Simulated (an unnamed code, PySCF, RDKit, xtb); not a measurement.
# CH4F2OSi: from the formula to a structure

Task: start from the formula CH4F2OSi, draw up candidate structures, narrow them down in stages, and characterise the one that lies lowest at 298.15 K.

The funnel: GFN2-xTB relaxations, single points with a density functional, relaxations at r2SCAN-D4/def2-SVP, harmonic vibrations, and a last energy at a higher level. All values are calculated.

7 further runs of the same task are left out: 7 set aside as unsound or not needed.

## Step 1: Drawing up candidates

A program enumerates the bonding patterns with one Lewis structure each (two rings at most, one unusual centre or charged pair), with their diastereomers. O–O, O–halogen and N–halogen bonds and N–N–N chains are not drawn. That gives 14 candidates.

```tsv
label	SMILES	spin
c042	OC(F)(F)[SiH3]	singlet
c111	O[SiH2]C(F)F	singlet
c225	FC[OH+][SiH-]F	singlet
c279	CO[SiH](F)F	singlet
c283	FCO[SiH2]F	singlet
c427	O[C@H](F)[SiH2]F	singlet
c430	O[Si@H](F)CF	singlet
c617	C[OH+][Si-](F)F	singlet
c620	FC(F)[OH+][SiH2-]	singlet
c627	OC[SiH](F)F	singlet
c701	[OH2+][Si-](F)CF	singlet
c714	[OH2+][SiH-]C(F)F	singlet
c730	C[Si](O)(F)F	singlet
c733	FC(F)O[SiH3]	singlet
```

Candidates are built by distance geometry, with a force field where one applies, in up to four conformers (letters a to d). 10 starts with atoms placed at random are added, to find patterns that the rules miss.

Q: Predict the outcome of this search (final energies at CCSD(T)/def2-SVP + MP2/def2-TZVPP - MP2/def2-SVP).

| quantity | value |
| --- | --- |
| lowest structure found | C[Si](O)(F)F, singlet, Cs |
| next finalist | CO[SiH](F)F, singlet, 25.5 kcal/mol higher in G |
| share at equilibrium, among the finalists | 100.0 % |
| harmonic wavenumbers, lowest and highest (r2SCAN-D4/def2-SVP) | 105 and 3891 cm⁻¹ |
| rotational constants, same geometry | 0.1297, 0.1209, 0.1185 cm⁻¹ |
| dipole moment (PBE0/def2-TZVPD) | 1.26 D |
| HOMO energy (PBE0/def2-TZVPD) | -10.07 eV |
| LUMO energy (PBE0/def2-TZVPD) | -0.23 eV |
| HOMO–LUMO gap (PBE0/def2-TZVPD) | 9.84 eV |
| lowest excitation (TD-CAM-B3LYP/def2-SVPD) | 8.62 eV (f = 0.030) |
| strongest of the states computed, same level | 9.55 eV (f = 0.127) |
| lowest triplet excitation, same level, Tamm-Dancoff | 8.19 eV |
| vertical ionisation energy | 12.40 eV |
| vertical electron affinity | -0.76 eV (unbound: the value depends on the basis) |
| vertical triplet less singlet | +8.07 eV |

`C[Si](O)(F)F` comes out lowest. Among the finalists first place is clear (25.5 kcal/mol); structures outside the list aren't covered. HF/STO-3G, r2SCAN-D4/def2-SVP, r2SCAN-D4/def2-SVP, relaxed, HF/def2-SVP and MP2/def2-SVP already put its bonding pattern lowest among the structures in one piece; GFN2-xTB favours the singlet CO[SiH](F)F (c279b, not a finalist). One minimum inside the window was never screened. Lowest found is not proven lowest: the search is finite, and each finalist counts with one conformer. Patterns outside the rules of the enumeration were met only by chance.

One program was a development build of the unnamed code.
